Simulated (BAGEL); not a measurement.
# doublet CH3F3Si+ at 3 levels

Aim: a comparison of 3 runs (UHF/STO-3G, ROHF/6-31G*, UHF/6-31G*) of doublet CH3F3Si+. 

The calculation is run with BAGEL 1.2.2.

1 further run of the same task is left out (set aside as unsound or not needed). Runs told in other sessions of the task aren't counted.

### 1 The system as given

CH3F3Si+: 8 atoms, total charge +1, spin state doublet. SMILES of the parent species: `C[Si](F)(F)F`. The coordinates come from a PBE0-D4/def2-TZVP relaxation. That shape belongs to the parent species and isn't relaxed for this state.

Bond lengths: C1–Si2 1.828 Å, Si2–F3 1.579 Å, Si2–F4 1.579 Å, Si2–F5 1.579 Å, C1–H6 1.092 Å, C1–H7 1.092 Å, C1–H8 1.092 Å. Some angles: C1–Si2–F3 111.8°, C1–Si2–F4 111.8°, C1–Si2–F5 111.8°, F3–Si2–F4 107.1°, F3–Si2–F5 107.1°, F4–Si2–F5 107.1°, Si2–C1–H6 110.5°, Si2–C1–H7 110.5°, Si2–C1–H8 110.5°, H6–C1–H7 108.4°.

### 2 A single-point energy at UHF/STO-3G (density fitting with qzvpp-jkfit) (run 1)

The input, hf.json:

```json
{ "bagel" : [

{
  "title" : "molecule",
  "basis" : "sto-3g",
  "df_basis" : "qzvpp-jkfit",
  "angstrom" : true,
  "geometry" : [
    { "atom" : "C", "xyz" : [      -0.805300,      -0.182700,       0.524000 ] },
    { "atom" : "Si", "xyz" : [       0.702800,       0.141500,      -0.456400 ] },
    { "atom" : "F", "xyz" : [       1.973400,      -0.547200,       0.179200 ] },
    { "atom" : "F", "xyz" : [       0.569400,      -0.403000,      -1.932400 ] },
    { "atom" : "F", "xyz" : [       1.014000,       1.686000,      -0.557800 ] },
    { "atom" : "H", "xyz" : [      -1.002200,      -1.255200,       0.579500 ] },
    { "atom" : "H", "xyz" : [      -0.690300,       0.199900,       1.540100 ] },
    { "atom" : "H", "xyz" : [      -1.669800,       0.303700,       0.067900 ] }
  ]
},

{
  "title" : "uhf",
  "charge" : 1,
  "nopen" : 1
},

{
  "title" : "print",
  "file" : "orbitals.molden",
  "orbitals" : true
}

]}
```

The run is started by

```console
$ BAGEL_NUM_THREADS=1 BAGEL hf.json > hf.out
```

What it wrote:

```text
* using 1 threads per process

  ===============================================================
  ===============================================================

  *** Geometry ***

  { "atom" : "C", "xyz" : [     -1.521796,     -0.345253,      0.990216 ] },
  { "atom" : "Si", "xyz" : [      1.328100,      0.267396,     -0.862471 ] },
  { "atom" : "F", "xyz" : [      3.729186,     -1.034058,      0.338639 ] },
  { "atom" : "F", "xyz" : [      1.076010,     -0.761560,     -3.651707 ] },
  { "atom" : "F", "xyz" : [      1.916182,      3.186078,     -1.054089 ] },
  { "atom" : "H", "xyz" : [     -1.893884,     -2.371984,      1.095096 ] },
  { "atom" : "H", "xyz" : [     -1.304478,      0.377756,      2.910367 ] },
  { "atom" : "H", "xyz" : [     -3.155465,      0.573910,      0.128312 ] },

  Number of auxiliary basis functions:      488

  Since a DF basis is specified, we compute 2- and 3-index integrals:
    o Being stored without compression. Storage requirement is 0.004 GB

  Number of basis functions:       32
  Number of electrons      :       50

    * METHOD: MOLECULE                             0.28

  *** Open-shell HF ***

  === Nuclear Repulsion ===
   263.8344035308

      * DIIS with orbital gradients will be used.

  === UHF iteration (sto-3g) ===
      0       -618.39611802          0.04272575           0.07
      1       -618.57893322          0.01579945           0.07
      2       -618.59966891          0.00489833           0.06
      3       -618.60278442          0.00105144           0.07
      4       -618.60362886          0.00045677           0.07
      5       -618.60383869          0.00026311           0.07
      6       -618.60391707          0.00010278           0.07
      7       -618.60392368          0.00004251           0.06
      8       -618.60392506          0.00001323           0.07
      9       -618.60392532          0.00000513           0.07
[... 11 lines of this table left out ...]
     21       -618.60392536          0.00000003           0.06
     22       -618.60392536          0.00000002           0.07
     23       -618.60392536          0.00000001           0.07
     24       -618.60392536          0.00000001           0.07
    * SCF iteration converged.

    * S^2 (UHF) is 0.7921

    * Permanent dipole moment:
           (    1.332547,     0.285928,    -0.867721) a.u.

    * METHOD: UHF                                  1.76

    * METHOD: PRINT                                0.00

  ===============================================================
```

Run time: 2.2 s. Hardware: 1 thread of Arm Neoverse N1, shared host.

### 3 A single-point energy at ROHF/6-31G(d) (density fitting with qzvpp-jkfit, spherical functions) (run 2)

The input, input.json:

```json
{ "bagel" : [

{
  "title" : "molecule",
  "basis" : "6-31gs.json",
  "df_basis" : "qzvpp-jkfit",
  "angstrom" : "true",
  "geometry" : [
    { "atom" : "C", "xyz" : [   -0.805300,   -0.182700,    0.524000 ] },
    { "atom" : "Si", "xyz" : [    0.702800,    0.141500,   -0.456400 ] },
    { "atom" : "F", "xyz" : [    1.973400,   -0.547200,    0.179200 ] },
    { "atom" : "F", "xyz" : [    0.569400,   -0.403000,   -1.932400 ] },
    { "atom" : "F", "xyz" : [    1.014000,    1.686000,   -0.557800 ] },
    { "atom" : "H", "xyz" : [   -1.002200,   -1.255200,    0.579500 ] },
    { "atom" : "H", "xyz" : [   -0.690300,    0.199900,    1.540100 ] },
    { "atom" : "H", "xyz" : [   -1.669800,    0.303700,    0.067900 ] }
  ]
},
{
  "title" : "rohf",
  "charge" : 1,
  "nopen" : 1
},
{
  "title" : "print",
  "file" : "orbitals.molden",
  "orbitals" : "true"
}

]}
```

The basis set 6-31G* is read from a file made from the Basis Set Exchange's data (not shown).

The run is started by

```console
$ BAGEL_NUM_THREADS=1 BAGEL input.json > input.out
```

What it wrote:

```text
* using 1 threads per process

  ===============================================================
  ===============================================================

  *** Geometry ***

  { "atom" : "C", "xyz" : [     -1.521796,     -0.345253,      0.990216 ] },
  { "atom" : "Si", "xyz" : [      1.328100,      0.267396,     -0.862471 ] },
  { "atom" : "F", "xyz" : [      3.729186,     -1.034058,      0.338639 ] },
  { "atom" : "F", "xyz" : [      1.076010,     -0.761560,     -3.651707 ] },
  { "atom" : "F", "xyz" : [      1.916182,      3.186078,     -1.054089 ] },
  { "atom" : "H", "xyz" : [     -1.893884,     -2.371984,      1.095096 ] },
  { "atom" : "H", "xyz" : [     -1.304478,      0.377756,      2.910367 ] },
  { "atom" : "H", "xyz" : [     -3.155465,      0.573910,      0.128312 ] },

  Number of auxiliary basis functions:      488

  Since a DF basis is specified, we compute 2- and 3-index integrals:
    o Being stored without compression. Storage requirement is 0.025 GB

  Number of basis functions:       80
  Number of electrons      :       50

    * METHOD: MOLECULE                             0.39

  *** Open-shell HF ***

  === Nuclear Repulsion ===
   263.8344035308

      * DIIS with orbital gradients will be used.

  === ROHF iteration (6-31gs.json) ===
      0       -626.28649690          0.05077673           0.19
      1       -626.47402237          0.03430327           0.19
      2       -626.54771807          0.02198772           0.19
      3       -626.60114278          0.00113360           0.19
      4       -626.60151077          0.00041696           0.19
      5       -626.60163788          0.00013422           0.19
      6       -626.60167066          0.00003196           0.19
      7       -626.60168415          0.00001128           0.19
      8       -626.60168568          0.00000402           0.19
      9       -626.60168582          0.00000121           0.19
     10       -626.60168575          0.00000067           0.19
     11       -626.60168576          0.00000028           0.19
     12       -626.60168574          0.00000007           0.19
     13       -626.60168574          0.00000003           0.19
     14       -626.60168575          0.00000001           0.19
     15       -626.60168575          0.00000001           0.19
    * SCF iteration converged.

    * S^2 (ROHF) is 0.7500

    * Permanent dipole moment:
           (    2.599962,     0.558819,    -1.690553) a.u.

    * METHOD: ROHF                                 3.27

    * METHOD: PRINT                                0.02

  ===============================================================
```

It took 3.9 s on 1 thread of Arm Neoverse N1, shared host.

### 4 A single-point energy at UHF/6-31G(d) (density fitting with qzvpp-jkfit, spherical functions) (run 3)

The input, input.json:

```json
{ "bagel" : [

{
  "title" : "molecule",
  "basis" : "6-31gs.json",
  "df_basis" : "qzvpp-jkfit",
  "angstrom" : true,
  "geometry" : [
    { "atom" : "C", "xyz" : [      -0.805300,      -0.182700,       0.524000 ] },
    { "atom" : "Si", "xyz" : [       0.702800,       0.141500,      -0.456400 ] },
    { "atom" : "F", "xyz" : [       1.973400,      -0.547200,       0.179200 ] },
    { "atom" : "F", "xyz" : [       0.569400,      -0.403000,      -1.932400 ] },
    { "atom" : "F", "xyz" : [       1.014000,       1.686000,      -0.557800 ] },
    { "atom" : "H", "xyz" : [      -1.002200,      -1.255200,       0.579500 ] },
    { "atom" : "H", "xyz" : [      -0.690300,       0.199900,       1.540100 ] },
    { "atom" : "H", "xyz" : [      -1.669800,       0.303700,       0.067900 ] }
  ]
},

{
  "title" : "uhf",
  "charge" : 1,
  "nopen" : 1
},

{
  "title" : "print",
  "file" : "orbitals.molden",
  "orbitals" : true
}

]}
```

The basis set 6-31G* is read from a file made from the Basis Set Exchange's data (not shown).

The run is started by

```console
$ BAGEL_NUM_THREADS=1 BAGEL input.json > input.out
```

What it wrote:

```text
* using 1 threads per process

  ===============================================================
  ===============================================================

  *** Geometry ***

  { "atom" : "C", "xyz" : [     -1.521796,     -0.345253,      0.990216 ] },
  { "atom" : "Si", "xyz" : [      1.328100,      0.267396,     -0.862471 ] },
  { "atom" : "F", "xyz" : [      3.729186,     -1.034058,      0.338639 ] },
  { "atom" : "F", "xyz" : [      1.076010,     -0.761560,     -3.651707 ] },
  { "atom" : "F", "xyz" : [      1.916182,      3.186078,     -1.054089 ] },
  { "atom" : "H", "xyz" : [     -1.893884,     -2.371984,      1.095096 ] },
  { "atom" : "H", "xyz" : [     -1.304478,      0.377756,      2.910367 ] },
  { "atom" : "H", "xyz" : [     -3.155465,      0.573910,      0.128312 ] },

  Number of auxiliary basis functions:      488

  Since a DF basis is specified, we compute 2- and 3-index integrals:
    o Being stored without compression. Storage requirement is 0.025 GB

  Number of basis functions:       80
  Number of electrons      :       50

    * METHOD: MOLECULE                             0.39

  *** Open-shell HF ***

  === Nuclear Repulsion ===
   263.8344035308

      * DIIS with orbital gradients will be used.

  === UHF iteration (6-31gs.json) ===
      0       -626.28649690          0.05077673           0.19
      1       -626.47905388          0.03407512           0.19
      2       -626.55286190          0.02170262           0.19
      3       -626.60435687          0.00095423           0.19
      4       -626.60472533          0.00032493           0.19
      5       -626.60476689          0.00010894           0.19
      6       -626.60477541          0.00003331           0.19
      7       -626.60477699          0.00001039           0.19
      8       -626.60477732          0.00000357           0.19
      9       -626.60477741          0.00000118           0.19
     10       -626.60477742          0.00000064           0.19
     11       -626.60477743          0.00000035           0.19
     12       -626.60477743          0.00000011           0.19
     13       -626.60477743          0.00000003           0.19
     14       -626.60477743          0.00000001           0.19
     15       -626.60477743          0.00000001           0.19
    * SCF iteration converged.

    * S^2 (UHF) is 0.7570

    * Permanent dipole moment:
           (    2.586483,     0.555923,    -1.681784) a.u.

    * METHOD: UHF                                  3.28

    * METHOD: PRINT                                0.02

  ===============================================================
```

Wall time 3.9 s (1 thread of Arm Neoverse N1, shared host).

### 5 The series

| run | level | energy (Eh) | ⟨S²⟩ | wall time |
| --- | --- | --- | --- | --- |
| 1 | UHF/STO-3G (density fitting with qzvpp-jkfit) | -618.603925 | 0.792 | 2.2 s |
| 2 | ROHF/6-31G* (density fitting with qzvpp-jkfit, spherical functions) | -626.601686 | 0.750 | 3.9 s |
| 3 | UHF/6-31G* (density fitting with qzvpp-jkfit, spherical functions) | -626.604777 | 0.757 | 3.9 s |

### 6 Results

| quantity | value |
| --- | --- |
| run 3: total energy | -626.60478 Eh |
| run 3: ⟨S²⟩ | 0.757 |

In words: In run 1 the basis is minimal, so the values are rough. All runs together took 10 s, the longest 3.9 s.
